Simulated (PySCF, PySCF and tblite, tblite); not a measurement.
# C₄H₁₀Ge: telling isomers apart by computed NMR, part 2 of 3

PySCF and tblite. Atoms count from 0.

## 7. GFN2-xTB relaxation, isomer B, conformer 1

Job settings and geometry (Å):

```
{"job": {"xc": "GFN2-xTB", "basis": "xTB", "kind": "relax"}, "charge": 0, "multiplicity": 1}
C     -1.817000    -0.329000     0.331500
C     -0.999100     0.327800    -0.779100
C      0.035200     1.266200    -0.189100
C      1.233000     0.905000     0.253500
Ge     1.900100    -0.917400     0.227000
H     -1.187200    -0.917500     1.013200
H     -2.358600     0.455100     0.915300
H     -2.570700    -1.001200    -0.117500
H     -1.672700     0.897100    -1.427300
H     -0.513600    -0.454400    -1.393400
H     -0.236400     2.322000    -0.152300
H      1.895500     1.655800     0.657400
H      1.883900    -1.440600    -1.228100
H      1.048300    -1.840600     1.117300
H      3.355000    -0.920200     0.749700
```

The log of the run:

```text
step      E/eV     max force
  0    -422.80033    0.875
  1    -422.84193    0.534
  2    -422.87462    0.485
  3    -422.88559    0.281
  4    -422.89284    0.225
  5    -422.89596    0.185
  6    -422.89882    0.152
  7    -422.90119    0.127
  8    -422.90341    0.143
  9    -422.90541    0.127
 10    -422.90702    0.090
 11    -422.90831    0.088
 12    -422.90919    0.073
 13    -422.90967    0.050
 14    -422.90994    0.052
 15    -422.91027    0.064
 16    -422.91085    0.100
 17    -422.91175    0.110
 18    -422.91272    0.094
 19    -422.91345    0.073
 20    -422.91394    0.054
 21    -422.91440    0.063
 22    -422.91493    0.082
 23    -422.91543    0.066
 24    -422.91586    0.051
 25    -422.91634    0.064
 26    -422.91695    0.072
 27    -422.91767    0.079
 28    -422.91837    0.068
 29    -422.91905    0.066
 30    -422.91980    0.072
 31    -422.92079    0.100
 32    -422.92204    0.107
 33    -422.92332    0.098
 34    -422.92452    0.095
 35    -422.92573    0.113
 36    -422.92669    0.108
 37    -422.92743    0.082
 38    -422.92823    0.072
 39    -422.92925    0.079
 40    -422.93040    0.083
 41    -422.93139    0.072
 42    -422.93220    0.071
 43    -422.93316    0.078
 44    -422.93369    0.136
 45    -422.93488    0.139
 46    -422.93564    0.081
 47    -422.93668    0.064
 48    -422.93722    0.074
 49    -422.93806    0.073
 50    -422.93858    0.054
 51    -422.93892    0.035
 52    -422.93892    0.035
 53    -422.93904    0.030
 54    -422.93936    0.042
 55    -422.93946    0.036
 56    -422.93958    0.020
 57    -422.93963    0.019
 58    -422.93970    0.021
 59    -422.93977    0.028
 60    -422.93986    0.027
 61    -422.93993    0.021
 62    -422.93999    0.022
 63    -422.94007    0.027
 64    -422.94018    0.037
 65    -422.94028    0.028
 66    -422.94035    0.027
 67    -422.94040    0.025
 68    -422.94046    0.028
 69    -422.94053    0.032
 70    -422.94059    0.019
 71    -422.94062    0.015
 72    -422.94064    0.013
 73    -422.94067    0.023
 74    -422.94072    0.025
 75    -422.94076    0.018
 76    -422.94081    0.017
 77    -422.94086    0.016
 78    -422.94090    0.026
 79    -422.94095    0.024
 80    -422.94100    0.018
 81    -422.94104    0.019
 82    -422.94109    0.020
 83    -422.94113    0.022
 84    -422.94117    0.014
 85    -422.94120    0.012
 86    -422.94123    0.013
 87    -422.94126    0.020
 88    -422.94131    0.020
 89    -422.94136    0.026
 90    -422.94142    0.028
 91    -422.94149    0.024
 92    -422.94155    0.019
 93    -422.94163    0.021
 94    -422.94171    0.029
 95    -422.94179    0.030
 96    -422.94187    0.023
 97    -422.94193    0.020
 98    -422.94199    0.021
 99    -422.94204    0.016
100    -422.94208    0.016
101    -422.94211    0.014
102    -422.94214    0.014
103    -422.94217    0.014
104    -422.94220    0.013
105    -422.94223    0.012
106    -422.94225    0.010
107    -422.94227    0.009
108    -422.94228    0.009
109    -422.94229    0.007
110    -422.94230    0.007
111    -422.94230    0.006
112    -422.94231    0.008
113    -422.94232    0.006
114    -422.94232    0.004
```

The energy fell by 0.142 eV, and the atoms moved 0.40 Å (root mean square).

GFN2-xTB relaxation, isomer B, conformer 2:

Job settings and geometry (Å):

```
{"job": {"xc": "GFN2-xTB", "basis": "xTB", "kind": "relax"}, "charge": 0, "multiplicity": 1}
C      2.407900    -0.186800     0.142300
C      0.911600    -0.371600    -0.074600
C      0.126000     0.859900     0.267100
C     -1.191700     0.971300     0.168300
Ge    -2.450700    -0.384700    -0.421500
H      2.786100     0.623500    -0.477800
H      2.616700     0.050000     1.183700
H      2.946900    -1.095400    -0.116400
H      0.551400    -1.204400     0.536900
H      0.723200    -0.635000    -1.119800
H      0.713300     1.703100     0.615300
H     -1.647900     1.915600     0.444800
H     -3.405100     0.212800    -1.436500
H     -3.295600    -0.866600     0.742200
H     -1.800500    -1.596300    -1.048000
```

The log of the run:

```text
step      E/eV     max force
  0    -422.86067    0.282
  1    -422.86400    0.215
  2    -422.86801    0.165
  3    -422.86846    0.130
  4    -422.86903    0.049
  5    -422.86908    0.050
  6    -422.86913    0.017
  7    -422.86916    0.017
  8    -422.86917    0.016
  9    -422.86919    0.013
 10    -422.86921    0.015
 11    -422.86923    0.010
 12    -422.86924    0.009
 13    -422.86925    0.008
 14    -422.86926    0.011
 15    -422.86927    0.012
 16    -422.86929    0.011
 17    -422.86931    0.011
 18    -422.86933    0.012
 19    -422.86936    0.016
 20    -422.86940    0.024
 21    -422.86947    0.034
 22    -422.86962    0.048
 23    -422.86990    0.058
 24    -422.87034    0.068
 25    -422.87097    0.073
 26    -422.87195    0.070
 27    -422.87306    0.088
 28    -422.87482    0.106
 29    -422.87559    0.131
 30    -422.87448    0.205
 31    -422.87789    0.081
 32    -422.87895    0.069
 33    -422.87832    0.237
 34    -422.88115    0.065
 35    -422.88201    0.068
 36    -422.88060    0.225
 37    -422.88416    0.068
 38    -422.88505    0.066
 39    -422.88631    0.119
 40    -422.88746    0.068
 41    -422.88808    0.065
 42    -422.88955    0.072
 43    -422.89023    0.080
 44    -422.89105    0.088
 45    -422.89182    0.087
 46    -422.89266    0.075
 47    -422.89335    0.061
 48    -422.89397    0.056
 49    -422.89451    0.056
 50    -422.89517    0.071
 51    -422.89609    0.081
 52    -422.89686    0.060
 53    -422.89744    0.067
 54    -422.89799    0.071
 55    -422.89875    0.084
 56    -422.89958    0.075
 57    -422.90016    0.053
 58    -422.90042    0.035
 59    -422.90058    0.041
 60    -422.90079    0.041
 61    -422.90106    0.043
 62    -422.90129    0.036
 63    -422.90141    0.026
 64    -422.90149    0.024
 65    -422.90157    0.026
 66    -422.90165    0.023
 67    -422.90170    0.013
 68    -422.90173    0.015
 69    -422.90176    0.015
 70    -422.90179    0.013
 71    -422.90182    0.009
 72    -422.90184    0.010
 73    -422.90185    0.009
 74    -422.90186    0.008
 75    -422.90187    0.009
 76    -422.90189    0.007
 77    -422.90191    0.008
 78    -422.90192    0.010
 79    -422.90193    0.011
 80    -422.90195    0.009
 81    -422.90196    0.006
 82    -422.90197    0.007
 83    -422.90198    0.005
 84    -422.90198    0.004
```

The energy fell by 0.041 eV, and the atoms moved 0.49 Å (root mean square).

## 8. Shieldings, isomer B, conformer 1: wB97X-D/pcSseg-1 in acetone

Job settings and geometry (Å):

```
{"job": {"xc": "wB97X-D", "basis": "pcSseg-1", "solvent": "acetone", "kind": "nmr", "pop": false}, "charge": 0, "multiplicity": 1}
C     -2.104053    -0.115571     0.326788
C     -0.960040     0.167930    -0.645669
C      0.012206     1.133150    -0.055141
C      1.262476     0.837964     0.273150
Ge     2.120937    -0.892097     0.040424
H     -1.714437    -0.547216     1.246493
H     -2.631944     0.803142     0.574284
H     -2.812773    -0.813965    -0.111687
H     -1.369171     0.584987    -1.570131
H     -0.442868    -0.765666    -0.886970
H     -0.381318     2.128791     0.125160
H      1.877473     1.613824     0.713263
H      2.219584    -1.303261    -1.395356
H      1.408240    -1.994647     0.758987
H      3.511274    -0.829377     0.584494
```

The log of the run:

```text
coarse grid: 52856 points
cycle   1  E = -2235.1448997292  dE = -2.270e-01  |g| = 8.220e-01  |ddm| = 3.375e+00
cycle   2  E = -2235.1563656462  dE = -1.147e-02  |g| = 7.089e-01  |ddm| = 6.629e-01
cycle   3  E = -2235.1943090576  dE = -3.794e-02  |g| = 5.955e-02  |ddm| = 3.434e-01
cycle   4  E = -2235.1946291762  dE = -3.201e-04  |g| = 1.115e-02  |ddm| = 4.288e-02
cycle   5  E = -2235.1946615598  dE = -3.238e-05  |g| = 3.500e-03  |ddm| = 1.340e-02
cycle   6  E = -2235.1946658908  dE = -4.331e-06  |g| = 5.395e-04  |ddm| = 6.265e-03
final grid: 111592 points
cycle   7  E = -2235.1943247917  dE = -1.732e-06  |g| = 6.279e-04  |ddm| = 2.700e-03
cycle   8  E = -2235.1943248361  dE = -4.434e-08  |g| = 5.122e-04  |ddm| = 8.830e-04
cycle   9  E = -2235.1943248989  dE = -6.287e-08  |g| = 9.189e-05  |ddm| = 3.797e-04
cycle  10  E = -2235.1943249014  dE = -2.452e-09  |g| = 3.088e-05  |ddm| = 1.195e-04
cycle  11  E = -2235.1943249017  dE = -3.397e-10  |g| = 8.511e-06  |ddm| = 4.677e-05
converged SCF energy = -2235.1943249017

GIAO shielding tensors (ppm)
atom      isotropic    diamagn.    paramagn.     s11        s22        s33       span
  0 C      171.242     247.527     -76.285    159.769    167.863    186.094     26.325
  1 C      153.130     249.308     -96.177    143.910    148.284    167.197     23.288
  2 C       22.281     257.556    -235.274   -110.022     24.809    152.058    262.080
  3 C       65.692     259.591    -193.899    -39.346     73.522    162.900    202.246
  4 Ge    1605.816    2755.190   -1149.374   1556.538   1570.549   1690.361    133.823
  5 H       30.975      30.956       0.018     26.447     30.506     35.970      9.523
  6 H       30.602      29.606       0.996     26.566     28.419     36.819     10.253
  7 H       30.535      29.016       1.519     26.298     27.574     37.732     11.434
  8 H       29.465      30.722      -1.258     25.524     27.849     35.022      9.498
  9 H       29.809      33.580      -3.771     25.204     29.457     34.766      9.562
 10 H       24.770      32.145      -7.376     22.440     24.338     27.531      5.092
 11 H       26.049      31.552      -5.503     23.003     27.086     28.059      5.057
 12 H       28.027      29.398      -1.371     21.385     23.390     39.305     17.920
 13 H       28.026      29.724      -1.698     21.154     24.010     38.915     17.762
 14 H       28.354      29.012      -0.658     21.864     22.888     40.309     18.446
```

Run time: 61 s. Hardware: 1 thread of Intel Xeon at 2.50GHz, shared host; peak memory 0.96 GiB.

This run: HOMO -9.30 eV, LUMO 1.67 eV; dipole 1.29 D.

## 9. Single-point energy, isomer B, conformer 1: B3LYP/def2-SVP in acetone

The job, as its differences from that of step 8:

```diff
@@ -1,2 +1,2 @@
-{"job": {"xc": "wB97X-D", "basis": "pcSseg-1", "solvent": "acetone", "kind": "nmr", "pop": false}, "charge": 0, "multiplicity": 1}
+{"job": {"xc": "B3LYP", "basis": "def2-SVP", "solvent": "acetone", "kind": "sp"}, "charge": 0, "multiplicity": 1}
 C     -2.104053    -0.115571     0.326788
```

The log of the run:

```text
coarse grid: 52856 points
cycle   1  E = -2235.0319104587  dE = -3.210e-01  |g| = 5.332e-01  |ddm| = 3.775e+00
cycle   2  E = -2235.0141637669  dE =  1.775e-02  |g| = 6.124e-01  |ddm| = 9.972e-01
cycle   3  E = -2235.0860791730  dE = -7.192e-02  |g| = 2.457e-02  |ddm| = 5.697e-01
cycle   4  E = -2235.0862130170  dE = -1.338e-04  |g| = 1.371e-02  |ddm| = 4.071e-02
cycle   5  E = -2235.0862550527  dE = -4.204e-05  |g| = 6.118e-03  |ddm| = 1.764e-02
cycle   6  E = -2235.0862644648  dE = -9.412e-06  |g| = 1.475e-03  |ddm| = 6.462e-03
final grid: 111592 points
cycle   7  E = -2235.0862788762  dE =  7.743e-07  |g| = 2.307e-03  |ddm| = 3.631e-03
cycle   8  E = -2235.0862762896  dE =  2.587e-06  |g| = 3.896e-03  |ddm| = 5.358e-03
cycle   9  E = -2235.0862802312  dE = -3.942e-06  |g| = 3.271e-04  |ddm| = 3.421e-03
cycle  10  E = -2235.0862802590  dE = -2.784e-08  |g| = 1.236e-05  |ddm| = 3.152e-04
cycle  11  E = -2235.0862802590  dE = -3.274e-11  |g| = 4.476e-06  |ddm| = 1.442e-05
converged SCF energy = -2235.0862802590
```

Wall time 20 s (1 thread of Intel Xeon at 2.50GHz, shared host); peak memory 0.74 GiB.

This run: HOMO -7.11 eV, LUMO -0.17 eV; dipole 1.34 D.

## 10. Shieldings, isomer B, conformer 2: wB97X-D/pcSseg-1 in acetone

Job settings and geometry (Å):

```
{"job": {"xc": "wB97X-D", "basis": "pcSseg-1", "solvent": "acetone", "kind": "nmr", "pop": false}, "charge": 0, "multiplicity": 1}
C      2.342588    -0.258147     0.283847
C      0.852862    -0.361955    -0.013373
C      0.134116     0.941559     0.144527
C     -1.177046     1.078957    -0.005246
Ge    -2.379085    -0.376801    -0.455338
H      2.816852     0.455092    -0.387426
H      2.505594     0.071333     1.308040
H      2.826908    -1.223279     0.153997
H      0.392053    -1.101892     0.650267
H      0.704727    -0.722694    -1.037266
H      0.752207     1.797804     0.391427
H     -1.617482     2.059456     0.122997
H     -3.782129     0.122441    -0.570044
H     -2.363931    -1.462513     0.574054
H     -2.016520    -1.024136    -1.754542
```

The log of the run:

```text
coarse grid: 52856 points
cycle   1  E = -2235.1425988074  dE = -2.243e-01  |g| = 8.231e-01  |ddm| = 3.399e+00
cycle   2  E = -2235.1541728309  dE = -1.157e-02  |g| = 7.099e-01  |ddm| = 6.720e-01
cycle   3  E = -2235.1924638336  dE = -3.829e-02  |g| = 5.982e-02  |ddm| = 3.462e-01
cycle   4  E = -2235.1927865330  dE = -3.227e-04  |g| = 1.174e-02  |ddm| = 4.342e-02
cycle   5  E = -2235.1928225807  dE = -3.605e-05  |g| = 3.451e-03  |ddm| = 1.424e-02
cycle   6  E = -2235.1928268274  dE = -4.247e-06  |g| = 8.010e-04  |ddm| = 6.434e-03
final grid: 111592 points
cycle   7  E = -2235.1925003399  dE = -1.622e-06  |g| = 9.125e-04  |ddm| = 2.969e-03
cycle   8  E = -2235.1925003668  dE = -2.690e-08  |g| = 8.836e-04  |ddm| = 1.214e-03
cycle   9  E = -2235.1925005511  dE = -1.843e-07  |g| = 8.329e-05  |ddm| = 5.976e-04
cycle  10  E = -2235.1925005531  dE = -2.011e-09  |g| = 3.608e-05  |ddm| = 1.182e-04
cycle  11  E = -2235.1925005536  dE = -4.384e-10  |g| = 5.817e-06  |ddm| = 5.046e-05
converged SCF energy = -2235.1925005536

GIAO shielding tensors (ppm)
atom      isotropic    diamagn.    paramagn.     s11        s22        s33       span
  0 C      172.226     245.028     -72.802    158.879    171.570    186.230     27.352
  1 C      159.329     250.280     -90.951    151.911    152.364    173.714     21.803
  2 C       21.420     256.997    -235.577   -105.353     30.179    139.434    244.787
  3 C       61.529     259.492    -197.963    -51.646     68.001    168.233    219.879
  4 Ge    1607.283    2755.240   -1147.957   1557.161   1567.110   1697.578    140.417
  5 H       30.542      29.174       1.368     26.550     28.402     36.673     10.123
  6 H       30.570      29.296       1.274     26.591     28.470     36.649     10.058
  7 H       30.604      28.269       2.335     25.809     28.406     37.596     11.787
  8 H       29.630      33.026      -3.396     23.954     31.440     33.495      9.541
  9 H       29.581      32.731      -3.150     23.984     31.382     33.376      9.393
 10 H       24.905      32.953      -8.048     22.925     23.118     28.672      5.747
 11 H       25.685      31.671      -5.986     22.989     26.222     27.845      4.857
 12 H       28.323      29.007      -0.684     21.778     22.883     40.309     18.531
 13 H       28.151      29.650      -1.499     21.552     23.638     39.262     17.709
 14 H       28.167      29.654      -1.488     21.543     23.702     39.254     17.711
```

Wall time 63 s (1 thread of Intel Xeon at 2.50GHz, shared host); peak memory 1.1 GiB.

Key values: HOMO -9.24 eV, LUMO 1.62 eV; dipole 1.10 D.

## 11. Single-point energy, isomer B, conformer 2: B3LYP/def2-SVP in acetone

The job, as its differences from that of step 10:

```diff
@@ -1,2 +1,2 @@
-{"job": {"xc": "wB97X-D", "basis": "pcSseg-1", "solvent": "acetone", "kind": "nmr", "pop": false}, "charge": 0, "multiplicity": 1}
+{"job": {"xc": "B3LYP", "basis": "def2-SVP", "solvent": "acetone", "kind": "sp"}, "charge": 0, "multiplicity": 1}
 C      2.342588    -0.258147     0.283847
```

The log of the run:

```text
coarse grid: 52856 points
cycle   1  E = -2235.0290016035  dE = -3.179e-01  |g| = 5.365e-01  |ddm| = 3.809e+00
cycle   2  E = -2235.0114203561  dE =  1.758e-02  |g| = 6.142e-01  |ddm| = 1.016e+00
cycle   3  E = -2235.0840766292  dE = -7.266e-02  |g| = 2.882e-02  |ddm| = 5.790e-01
cycle   4  E = -2235.0841676395  dE = -9.101e-05  |g| = 2.416e-02  |ddm| = 4.904e-02
cycle   5  E = -2235.0843155792  dE = -1.479e-04  |g| = 5.542e-03  |ddm| = 2.572e-02
cycle   6  E = -2235.0843234882  dE = -7.909e-06  |g| = 1.481e-03  |ddm| = 6.779e-03
final grid: 111592 points
cycle   7  E = -2235.0842942590  dE =  4.027e-07  |g| = 1.962e-03  |ddm| = 3.652e-03
cycle   8  E = -2235.0842931344  dE =  1.125e-06  |g| = 2.853e-03  |ddm| = 4.322e-03
cycle   9  E = -2235.0842952370  dE = -2.103e-06  |g| = 3.682e-04  |ddm| = 2.612e-03
cycle  10  E = -2235.0842952729  dE = -3.589e-08  |g| = 1.356e-05  |ddm| = 3.459e-04
cycle  11  E = -2235.0842952729  dE = -3.365e-11  |g| = 4.114e-06  |ddm| = 1.339e-05
converged SCF energy = -2235.0842952729
```

Wall time 22 s (1 thread of Intel Xeon at 2.50GHz, shared host); peak memory 0.74 GiB.

Key values: HOMO -7.04 eV, LUMO -0.22 eV; dipole 1.13 D.

## 12. Couplings, isomer B, conformer 1: B3LYP/6-31G*+pcJ-1

Job settings and geometry (Å):

```
{"job": {"xc": "B3LYP", "basis": {"default": "6-31G*", "H": "pcJ-1"}, "nuclei": ["H", "F", "P", "Si", "B"], "kind": "j"}, "charge": 0, "multiplicity": 1}
C     -2.104053    -0.115571     0.326788
C     -0.960040     0.167930    -0.645669
C      0.012206     1.133150    -0.055141
C      1.262476     0.837964     0.273150
Ge     2.120937    -0.892097     0.040424
H     -1.714437    -0.547216     1.246493
H     -2.631944     0.803142     0.574284
H     -2.812773    -0.813965    -0.111687
H     -1.369171     0.584987    -1.570131
H     -0.442868    -0.765666    -0.886970
H     -0.381318     2.128791     0.125160
H      1.877473     1.613824     0.713263
H      2.219584    -1.303261    -1.395356
H      1.408240    -1.994647     0.758987
H      3.511274    -0.829377     0.584494
```

The log of the run:

```text
coarse grid: 52856 points
cycle   1  E = -2235.1256559855  dE = -2.780e-01  |g| = 5.769e-01  |ddm| = 3.198e+00
cycle   2  E = -2235.0981504203  dE =  2.751e-02  |g| = 6.843e-01  |ddm| = 1.040e+00
cycle   3  E = -2235.1875280107  dE = -8.938e-02  |g| = 3.098e-02  |ddm| = 6.244e-01
cycle   4  E = -2235.1877774579  dE = -2.494e-04  |g| = 1.607e-02  |ddm| = 5.614e-02
cycle   5  E = -2235.1878445825  dE = -6.712e-05  |g| = 4.526e-03  |ddm| = 1.986e-02
cycle   6  E = -2235.1878494097  dE = -4.827e-06  |g| = 1.221e-03  |ddm| = 5.027e-03
final grid: 111592 points
cycle   7  E = -2235.1878742928  dE =  9.510e-07  |g| = 2.285e-03  |ddm| = 3.020e-03
cycle   8  E = -2235.1878702839  dE =  4.009e-06  |g| = 4.491e-03  |ddm| = 5.675e-03
cycle   9  E = -2235.1878756765  dE = -5.393e-06  |g| = 1.494e-04  |ddm| = 3.768e-03
cycle  10  E = -2235.1878756809  dE = -4.419e-09  |g| = 1.312e-05  |ddm| = 1.225e-04
cycle  11  E = -2235.1878756809  dE = -5.639e-11  |g| = 2.225e-06  |ddm| = 1.692e-05
converged SCF energy = -2235.1878756809

Indirect spin-spin couplings (Hz)
  i      j    bonds     total        FC       PSO       DSO        SD
  5 H    6 H    2    -13.507   -13.094     2.147    -2.560         -
  5 H    7 H    2    -13.419   -12.976     2.203    -2.646         -
  5 H    8 H    3     15.068    15.850     1.991    -2.774         -
  5 H    9 H    3      4.683     4.422     0.313    -0.052         -
  5 H   10 H    4     -0.274    -0.208     0.522    -0.587         -
  5 H   12 H    6     -0.670    -0.030     0.254    -0.894         -
  5 H   13 H    6      0.958    -0.045    -0.679     1.682         -
  5 H   14 H    6     -1.163     0.014     0.233    -1.409         -
  6 H    7 H    2    -13.864   -13.382     2.233    -2.715         -
  6 H    8 H    3      3.893     3.899     0.476    -0.482         -
  6 H    9 H    3     14.803    15.476     1.926    -2.599         -
  6 H   10 H    4      0.219    -0.240    -0.653     1.112         -
  6 H   14 H    6     -0.705     0.241     0.520    -1.466         -
  7 H    8 H    3      4.622     4.637     0.428    -0.444         -
  7 H    9 H    3      3.746     3.583     0.344    -0.181         -
  7 H   10 H    4     -0.539    -0.165     1.132    -1.507         -
  7 H   11 H    5     -0.403    -0.004     0.926    -1.325         -
  7 H   12 H    6      0.448     0.612     0.282    -0.446         -
  7 H   13 H    6      0.426     0.062     0.090     0.274         -
  7 H   14 H    6     -1.053     0.025     0.508    -1.586         -
  8 H    9 H    2    -12.381   -12.435     1.843    -1.788         -
  8 H   10 H    3      4.822     4.718     0.425    -0.321         -
  8 H   11 H    4     -1.997    -1.560     1.069    -1.505         -
  8 H   12 H    5      2.296     2.077     0.128     0.091         -
  8 H   13 H    5      0.527     0.871     0.610    -0.954         -
  8 H   14 H    5     -1.502    -0.001     0.666    -2.167         -
  9 H   10 H    3     10.837    11.560     1.852    -2.574         -
  9 H   11 H    4     -0.683    -0.033     1.039    -1.689         -
  9 H   12 H    5      1.065    -0.050    -1.044     2.159         -
  9 H   13 H    5      1.317     0.219    -1.012     2.111         -
  9 H   14 H    5     -3.243    -0.119     0.455    -3.579         -
 10 H   11 H    3     12.976    13.055    -0.048    -0.031         -
 10 H   12 H    4     -1.785    -0.944     0.755    -1.597         -
 10 H   13 H    4     -1.756    -0.937     0.766    -1.585         -
 10 H   14 H    4     -0.349     0.830     0.745    -1.924         -
 11 H   12 H    3      2.250     4.387     0.907    -3.043         -
 11 H   13 H    3      2.833     5.057     0.930    -3.155         -
 11 H   14 H    3      1.860     1.715     0.018     0.127         -
 12 H   13 H    2      4.109     7.592     0.811    -4.294         -
 12 H   14 H    2      3.774     7.400     0.861    -4.487         -
 13 H   14 H    2      3.873     7.493     0.848    -4.469         -
```

Wall time 69 s (1 thread of Intel Xeon at 2.50GHz, shared host); peak memory 1.1 GiB.

In short: HOMO -7.04 eV, LUMO -0.15 eV; dipole 1.07 D.

[end of part 2 of 3]
